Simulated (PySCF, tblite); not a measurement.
**C4H12AlNSe: geometry, infrared bands and NMR shifts**

Wanted: the infrared bands and NMR shifts of C4H12AlNSe (`C=[CH][Al@@H-]([NH3+])[CH2][Se]C`), by calculation.

Programs: tblite 0.8.0 and PySCF 2.14.0, with density-fitted response routines of our own. Each step states its level of theory. These are calculated values for one molecule in the gas phase, unless marked as measured. Atoms are numbered from 0 throughout.

### 1 Starting geometry

19 atoms, charge 0, multiplicity 1; geometry from: force field or distance geometry start.

Bonds of the start (Å): C0–C1 1.34, C1–Al2 1.98, Al2–N3 1.92, Al2–C4 1.98, C4–Se5 1.95, Se5–C6 1.95, C0–H7 1.09, C0–H8 1.08, C1–H9 1.07, Al2–H10 1.59, N3–H11 1.04, N3–H12 1.05, N3–H13 1.03, C4–H14 1.10, C4–H15 1.11, C6–H16 1.11, C6–H17 1.10, C6–H18 1.12.

### 2 Optimising the geometry with GFN2-xTB

What the job is given:

```
{"job": {"kind": "relax", "xc": "GFN2-xTB", "basis": "xTB"}, "charge": 0, "multiplicity": 1}
C     -1.514600     0.946700     2.317900
C     -1.877700     0.688700     1.050700
Al    -1.072000    -0.831100     0.072900
N     -1.798300    -0.866300    -1.709000
C      0.892700    -0.602900    -0.011500
Se     1.306600     1.083400    -0.902900
C      3.227600     0.799100    -0.707100
H     -1.964800     1.793600     2.844800
H     -0.786000     0.334500     2.837800
H     -2.607600     1.307800     0.561600
H     -1.427500    -2.195300     0.818600
H     -1.245000    -1.534400    -2.289500
H     -2.795700    -1.194500    -1.663000
H     -1.755600     0.079400    -2.126600
H      1.325700    -1.436600    -0.590600
H      1.300300    -0.598400     1.024700
H      3.524800    -0.131500    -1.226300
H      3.771100     1.648800    -1.146200
H      3.486200     0.718300     0.378300
```

Command:

```console
> OMP_NUM_THREADS=1 python probes_run.py task.json out
```

This one command runs all jobs of the session in turn.

The log of the run:

```text
step      E/eV     max force
  0    -591.95193    2.442
  1    -592.12956    1.714
  2    -592.25713    0.888
  3    -592.30965    0.751
  4    -592.36031    0.745
  5    -592.39273    0.553
  6    -592.42179    0.338
  7    -592.44022    0.248
  8    -592.44894    0.186
  9    -592.45392    0.198
 10    -592.45944    0.184
 11    -592.46405    0.161
 12    -592.46792    0.164
 13    -592.47190    0.157
 14    -592.47677    0.172
 15    -592.48158    0.162
 16    -592.48533    0.149
 17    -592.48782    0.125
 18    -592.48954    0.099
 19    -592.49098    0.080
 20    -592.49234    0.079
 21    -592.49389    0.126
 22    -592.49590    0.171
 23    -592.49808    0.151
 24    -592.49986    0.097
 25    -592.50110    0.084
 26    -592.50203    0.090
 27    -592.50288    0.102
 28    -592.50359    0.066
 29    -592.50415    0.072
 30    -592.50473    0.072
 31    -592.50558    0.095
 32    -592.50679    0.118
 33    -592.50834    0.141
 34    -592.51012    0.130
 35    -592.51216    0.128
 36    -592.51456    0.142
 37    -592.51711    0.160
 38    -592.51939    0.168
 39    -592.52116    0.114
 40    -592.52257    0.111
 41    -592.52393    0.103
 42    -592.52544    0.165
 43    -592.52721    0.181
 44    -592.52915    0.132
 45    -592.53103    0.106
 46    -592.53256    0.108
 47    -592.53379    0.142
 48    -592.53534    0.114
 49    -592.53766    0.090
 50    -592.53892    0.082
 51    -592.54059    0.088
 52    -592.54190    0.082
 53    -592.54308    0.093
 54    -592.54377    0.062
 55    -592.54412    0.043
 56    -592.54440    0.047
 57    -592.54464    0.034
 58    -592.54499    0.035
 59    -592.54521    0.043
 60    -592.54565    0.065
 61    -592.54622    0.085
 62    -592.54717    0.089
 63    -592.54829    0.068
 64    -592.54944    0.069
 65    -592.55038    0.069
 66    -592.55116    0.061
 67    -592.55200    0.079
 68    -592.55310    0.085
 69    -592.55420    0.077
 70    -592.55500    0.063
 71    -592.55555    0.062
 72    -592.55608    0.061
 73    -592.55686    0.069
 74    -592.55776    0.096
 75    -592.55840    0.081
 76    -592.55921    0.046
 77    -592.55976    0.042
 78    -592.56036    0.051
 79    -592.56143    0.065
 80    -592.56246    0.075
 81    -592.56309    0.060
 82    -592.56344    0.047
 83    -592.56370    0.043
 84    -592.56403    0.061
 85    -592.56436    0.067
 86    -592.56465    0.047
 87    -592.56492    0.040
 88    -592.56523    0.055
 89    -592.56567    0.065
 90    -592.56616    0.068
 91    -592.56658    0.055
 92    -592.56694    0.037
 93    -592.56725    0.040
 94    -592.56745    0.056
 95    -592.56789    0.067
 96    -592.56837    0.065
 97    -592.56903    0.051
 98    -592.56980    0.071
 99    -592.57082    0.086
100    -592.57177    0.120
101    -592.57367    0.106
102    -592.57578    0.077
103    -592.57640    0.071
104    -592.57688    0.060
105    -592.57738    0.065
106    -592.57818    0.072
107    -592.57892    0.059
108    -592.57963    0.060
109    -592.58016    0.050
110    -592.58053    0.044
111    -592.58103    0.052
112    -592.58166    0.051
113    -592.58204    0.062
114    -592.58242    0.058
115    -592.58296    0.052
116    -592.58363    0.071
117    -592.58433    0.080
118    -592.58495    0.067
119    -592.58544    0.047
120    -592.58580    0.042
121    -592.58604    0.038
122    -592.58620    0.025
123    -592.58631    0.021
124    -592.58638    0.024
125    -592.58646    0.022
126    -592.58655    0.022
127    -592.58664    0.020
128    -592.58675    0.021
129    -592.58689    0.027
130    -592.58708    0.033
131    -592.58727    0.035
132    -592.58744    0.038
133    -592.58761    0.030
134    -592.58779    0.031
135    -592.58794    0.026
136    -592.58804    0.019
137    -592.58813    0.019
138    -592.58818    0.017
139    -592.58824    0.015
140    -592.58831    0.014
141    -592.58837    0.017
142    -592.58842    0.015
143    -592.58847    0.013
144    -592.58852    0.013
145    -592.58857    0.012
146    -592.58863    0.015
147    -592.58868    0.013
148    -592.58872    0.012
149    -592.58875    0.010
150    -592.58878    0.012
151    -592.58881    0.009
```

Relaxation path: (not every step is listed)

| step | energy from step 0 (eV) | largest force (eV/Å) |
| --- | --- | --- |
| 0 | 0.0000 | 2.4421 |
| 1 | -0.1776 | 1.7143 |
| 2 | -0.3052 | 0.8877 |
| 3 | -0.3577 | 0.7512 |
| 4 | -0.4084 | 0.7451 |
| 5 | -0.4408 | 0.5529 |
| 6 | -0.4699 | 0.3379 |
| 7 | -0.4883 | 0.2480 |
| 8 | -0.4970 | 0.1856 |
| 21 | -0.5420 | 0.1263 |
| 34 | -0.5582 | 0.1299 |
| 47 | -0.5819 | 0.1417 |
| 60 | -0.5937 | 0.0651 |
| 73 | -0.6049 | 0.0691 |
| 86 | -0.6127 | 0.0473 |
| 99 | -0.6189 | 0.0859 |
| 112 | -0.6297 | 0.0510 |
| 125 | -0.6345 | 0.0218 |
| 138 | -0.6363 | 0.0166 |
| 146 | -0.6367 | 0.0152 |
| 147 | -0.6368 | 0.0130 |
| 148 | -0.6368 | 0.0122 |
| 149 | -0.6368 | 0.0105 |
| 150 | -0.6369 | 0.0123 |
| 151 | -0.6369 | 0.0091 |

Distances of close pairs at the start and the end, largest changes first:

| bond | before (Å) | after (Å) | change (Å) |
| --- | --- | --- | --- |
| Al2–N3 | 1.925 | 2.055 | +0.131 |
| Al2–C4 | 1.980 | 2.039 | +0.059 |
| Al2–H10 | 1.595 | 1.557 | -0.038 |
| N3–H12 | 1.051 | 1.017 | -0.034 |
| C6–H18 | 1.119 | 1.088 | -0.030 |
| C4–Se5 | 1.952 | 1.977 | +0.025 |
| N3–H11 | 1.044 | 1.020 | -0.024 |
| C1–H9 | 1.075 | 1.095 | +0.020 |

The end geometry stands in the next job.

### 3 Infrared spectrum with GFN2-xTB

What the job is given:

```
{"job": {"kind": "ir", "xc": "GFN2-xTB", "basis": "xTB"}, "charge": 0, "multiplicity": 1}
C     -1.762545     0.856917     2.464746
C     -2.249234     0.273508     1.367190
Al    -1.122914    -0.918260     0.244722
N     -1.670245    -0.413335    -1.670983
C      0.859857    -0.453951     0.151416
Se     1.594000     0.140549    -1.584836
C      3.424582     0.516076    -1.027291
H     -2.357145     1.444883     3.155535
H     -0.714289     0.775461     2.721883
H     -3.323783     0.414655     1.211538
H     -1.403639    -2.441282     0.087326
H     -1.079010    -0.978248    -2.280830
H     -2.639951    -0.570310    -1.934467
H     -1.439198     0.563124    -1.851878
H      1.488314    -1.312298     0.432613
H      1.128370     0.358109     0.843386
H      3.862660    -0.391525    -0.616833
H      3.983912     0.839775    -1.900744
H      3.410455     1.305403    -0.278047
```

The log of the run:

```text
mode    cm-1     km/mol
  1      15.2      3.49
  2      33.7      1.78
  3      39.7      6.44
  4      75.2      4.26
  5      89.6      1.28
  6     109.1     12.35
  7     130.4      0.62
  8     134.2      0.86
  9     145.0      8.94
 10     173.1      3.08
 11     198.1      3.72
 12     310.5      1.47
 13     350.5      8.17
 14     379.3     10.37
 15     404.9     55.35
 16     456.6     39.33
 17     494.6     90.26
 18     547.1     72.88
 19     565.3     20.57
 20     591.7    277.33
 21     615.9     65.34
 22     680.8    607.84
 23     865.1     31.03
 24     881.3     10.82
 25     921.8     17.02
 26     975.7     11.91
 27    1000.2      8.46
 28    1051.0      6.20
 29    1075.4     14.61
 30    1233.7    235.86
 31    1272.2      3.58
 32    1284.6     20.06
 33    1404.4     19.61
 34    1418.5      0.87
 35    1436.0      3.52
 36    1436.6      3.53
 37    1471.1     50.85
 38    1475.6     77.28
 39    1617.9     23.68
 40    1727.8    364.68
 41    2839.0     58.34
 42    2854.4     18.93
 43    2895.2    103.97
 44    2992.1     12.97
 45    2999.1     19.22
 46    3008.7    105.26
 47    3028.5     16.73
 48    3034.8     56.20
 49    3341.9     10.53
 50    3350.4     24.77
 51    3387.7     16.12
```

Which atoms move in the most intense modes:

| cm⁻¹ | km/mol | atoms |
| --- | --- | --- |
| 495 | 90.3 | C4 25 %, H15 20 %, Al2 14 %, H14 12 % |
| 592 | 277.3 | H10 64 %, C4 12 % |
| 681 | 607.8 | Al2 36 %, H10 30 %, C1 10 % |
| 1234 | 235.9 | H11 30 %, H13 29 %, H12 26 %, N3 15 % |
| 1476 | 77.3 | H11 54 %, H13 25 %, H12 15 % |
| 1728 | 364.7 | H10 96 % |
| 2895 | 104.0 | H9 92 % |
| 3009 | 105.3 | H7 91 % |

### 4 NMR shieldings: PBE0/pcSseg-1

Same as in step 3 but for these lines:

```diff
@@ -1,2 +1,2 @@
-{"job": {"kind": "ir", "xc": "GFN2-xTB", "basis": "xTB"}, "charge": 0, "multiplicity": 1}
+{"job": {"kind": "nmr", "xc": "PBE0", "basis": "pcSseg-1"}, "charge": 0, "multiplicity": 1}
 C     -1.762545     0.856917     2.464746
```

With the program's defaults for keys left out, this is: GIAO PBE0/pcSseg-1 NMR shielding, non-relativistic, gas phase.

The log of the run:

```text
coarse grid: 69192 points
cycle   1  E = -2857.3559803419  dE = -7.722e-01  |g| = 8.150e-01  |ddm| = 3.847e+00
cycle   2  E = -2857.3415481099  dE =  1.443e-02  |g| = 6.806e-01  |ddm| = 9.671e-01
cycle   3  E = -2857.4251551441  dE = -8.361e-02  |g| = 1.794e-01  |ddm| = 6.663e-01
cycle   4  E = -2857.4329552926  dE = -7.800e-03  |g| = 5.412e-02  |ddm| = 1.948e-01
cycle   5  E = -2857.4336888767  dE = -7.336e-04  |g| = 1.335e-02  |ddm| = 4.899e-02
cycle   6  E = -2857.4337335129  dE = -4.464e-05  |g| = 3.896e-03  |ddm| = 1.442e-02
cycle   7  E = -2857.4337375222  dE = -4.009e-06  |g| = 1.124e-03  |ddm| = 4.307e-03
final grid: 145256 points
cycle   8  E = -2857.4337559347  dE =  2.988e-07  |g| = 1.623e-03  |ddm| = 2.460e-03
cycle   9  E = -2857.4337548852  dE =  1.049e-06  |g| = 2.559e-03  |ddm| = 3.283e-03
cycle  10  E = -2857.4337565973  dE = -1.712e-06  |g| = 2.264e-04  |ddm| = 2.051e-03
cycle  11  E = -2857.4337566103  dE = -1.298e-08  |g| = 2.882e-05  |ddm| = 1.860e-04
cycle  12  E = -2857.4337566105  dE = -1.814e-10  |g| = 7.975e-06  |ddm| = 2.784e-05
converged SCF energy = -2857.4337566105

GIAO shielding tensors (ppm)
atom      isotropic    diamagn.    paramagn.     s11        s22        s33       span
  0 C       40.462     254.235    -213.773    -90.995     49.765    162.616    253.612
  1 C       31.694     258.842    -227.148    -98.241     12.992    180.331    278.572
  2 Al     426.006     797.214    -371.208    390.264    442.158    445.596     55.332
  3 N      234.682     318.834     -84.152    220.183    239.128    244.734     24.551
  4 C      173.340     253.237     -79.897    145.342    178.882    195.795     50.453
  5 Se    1779.462    3001.847   -1222.385   1449.006   1626.798   2262.581    813.575
  6 C      165.559     248.204     -82.645    143.776    164.366    188.534     44.759
  7 H       24.976      28.085      -3.109     21.892     24.444     28.592      6.700
  8 H       25.426      33.945      -8.519     21.806     24.416     30.055      8.249
  9 H       24.899      29.485      -4.585     21.429     25.617     27.653      6.225
 10 H       27.530      30.308      -2.778     24.721     25.049     32.821      8.100
 11 H       29.272      30.917      -1.645     21.902     28.475     37.439     15.537
 12 H       29.773      28.636       1.137     23.493     24.482     41.345     17.852
 13 H       29.171      32.007      -2.836     22.520     27.993     36.999     14.479
 14 H       30.095      33.151      -3.057     23.527     28.672     38.085     14.558
 15 H       30.184      34.944      -4.760     23.670     28.721     38.162     14.492
 16 H       29.580      29.596      -0.016     23.837     27.146     37.756     13.919
 17 H       29.983      28.496       1.487     23.910     26.328     39.711     15.801
 18 H       29.551      30.349      -0.798     23.562     27.387     37.705     14.143
```

It took 28 s on 1 thread of Intel Xeon 6975P-C, shared host; peak memory 1 GiB.

Shifts follow as δ = σ(reference) − σ, with reference shieldings (ppm) from runs at the same level and on the same kind of geometry: ¹H TMS 31.72, ¹³C TMS 186.9, ¹⁵N NH3 267.7, ⁷⁷Se Me2Se 1758, ²⁷Al AlH4- 490.0. The references are single molecules in the gas phase, so shifts against H2O, NH3, PH3, H3PO4 or CFCl3 are not on the usual liquid scales and can be off by tens of ppm. Shifts against hydride references such as AlH4− lie on their own scale. Atoms listed in one row are averaged.

| atoms | environment | σ (ppm) | δ (ppm) |
| --- | --- | --- | --- |
| C1 | alkene CH | 31.7 | 155.2 |
| C0 | terminal =CH2 carbon | 40.5 | 146.5 |
| C6 | methyl carbon bonded to Se | 165.6 | 21.4 |
| C4 | sp3 CH2 bonded to Al and Se | 173.3 | 13.6 |
| H9 | hydrogen on an alkene CH | 24.90 | 6.82 |
| H7 | hydrogen on a terminal =CH2 carbon | 24.98 | 6.74 |
| H8 | hydrogen on a terminal =CH2 carbon | 25.43 | 6.29 |
| H10 | hydrogen on an aluminium bonded to 2 C, N | 27.53 | 4.19 |
| H11, H12, H13 | hydrogen on a donor nitrogen of a Lewis adduct | 29.41 | 2.31 |
| H16, H17, H18 | hydrogen on a methyl carbon bonded to Se | 29.70 | 2.01 |
| H14 | hydrogen on an sp3 CH2 bonded to Al and Se | 30.09 | 1.62 |
| H15 | hydrogen on an sp3 CH2 bonded to Al and Se | 30.18 | 1.53 |
| Al2 | aluminium bonded to 2 C, N, H | 426.0 | 64.0 |
| N3 | donor nitrogen of a Lewis adduct | 234.7 | 33.0 |
| Se5 | selenium bonded to 2 C | 1779 | -21 |

The run also stored atomic charges by several schemes (e):

| atoms | Mulliken | IAO | Hirshfeld | ESP fit |
| --- | --- | --- | --- | --- |
| C0 | -0.20 | -0.28 | -0.11 | -0.24 |
| C1 | -0.52 | -0.48 | -0.21 | -0.50 |
| Al2 | 0.98 | 0.78 | 0.38 | 0.75 |
| N3 | -0.49 | -0.61 | -0.16 | -0.54 |
| C4 | -0.65 | -0.72 | -0.25 | -0.62 |
| Se5 | -0.25 | 0.08 | -0.02 | -0.22 |
| C6 | -0.32 | -0.53 | -0.14 | -0.44 |

Mayer bond orders: C0–C1 1.99, C1–Al2 0.80, Al2–N3 0.37, Al2–C4 0.68, C4–Se5 1.01, Se5–C6 1.02.

### 5 What came out

```
                                                              quantity                                               value
                             strongest single infrared mode (GFN2-xTB)                                681 cm⁻¹, 608 km/mol
                                          zero-point energy (GFN2-xTB)                                       89.8 kcal/mol
                                ¹³C shifts against TMS (PBE0/pcSseg-1)                        155.2, 146.5, 21.4, 13.6 ppm
¹H shifts against TMS (PBE0/pcSseg-1, means over atoms taken as alike)  6.82, 6.74, 6.29, 4.19, 2.31, 2.01, 1.62, 1.53 ppm
                             ²⁷Al shifts against AlH4- (PBE0/pcSseg-1)                                            64.0 ppm
                                ¹⁵N shifts against NH3 (PBE0/pcSseg-1)                                            33.0 ppm
                             ⁷⁷Se shifts against Me2Se (PBE0/pcSseg-1)                                             -21 ppm
```

What this shows: Over 151 steps the energy fell by 0.637 eV; of the close pairs, Al2–N3 changed most, 1.925 to 2.055 Å. No mode is imaginary among the 51: a minimum at this level. The strongest single mode, at 681 cm⁻¹, is carried by Al2, H10, C1. GFN2-xTB is a fitted tight-binding method: band positions and strengths are rough. Its intensities can rank the bands wrongly. C1 (alkene CH) lies farthest downfield among carbon, at 155.2 ppm; as expected for a trigonal carbon in a double bond. The most deshielded hydrogen is H9 (hydrogen on an alkene CH), at 6.82 ppm: attached to an sp2 carbon and in the plane of the double bond. At PBE0/pcSseg-1: The widest tensor belongs to Se5: span 814 ppm, with a paramagnetic part of -1222 ppm. Spin-orbit coupling is left out, which matters for shieldings and couplings at and beside the heavy atoms.
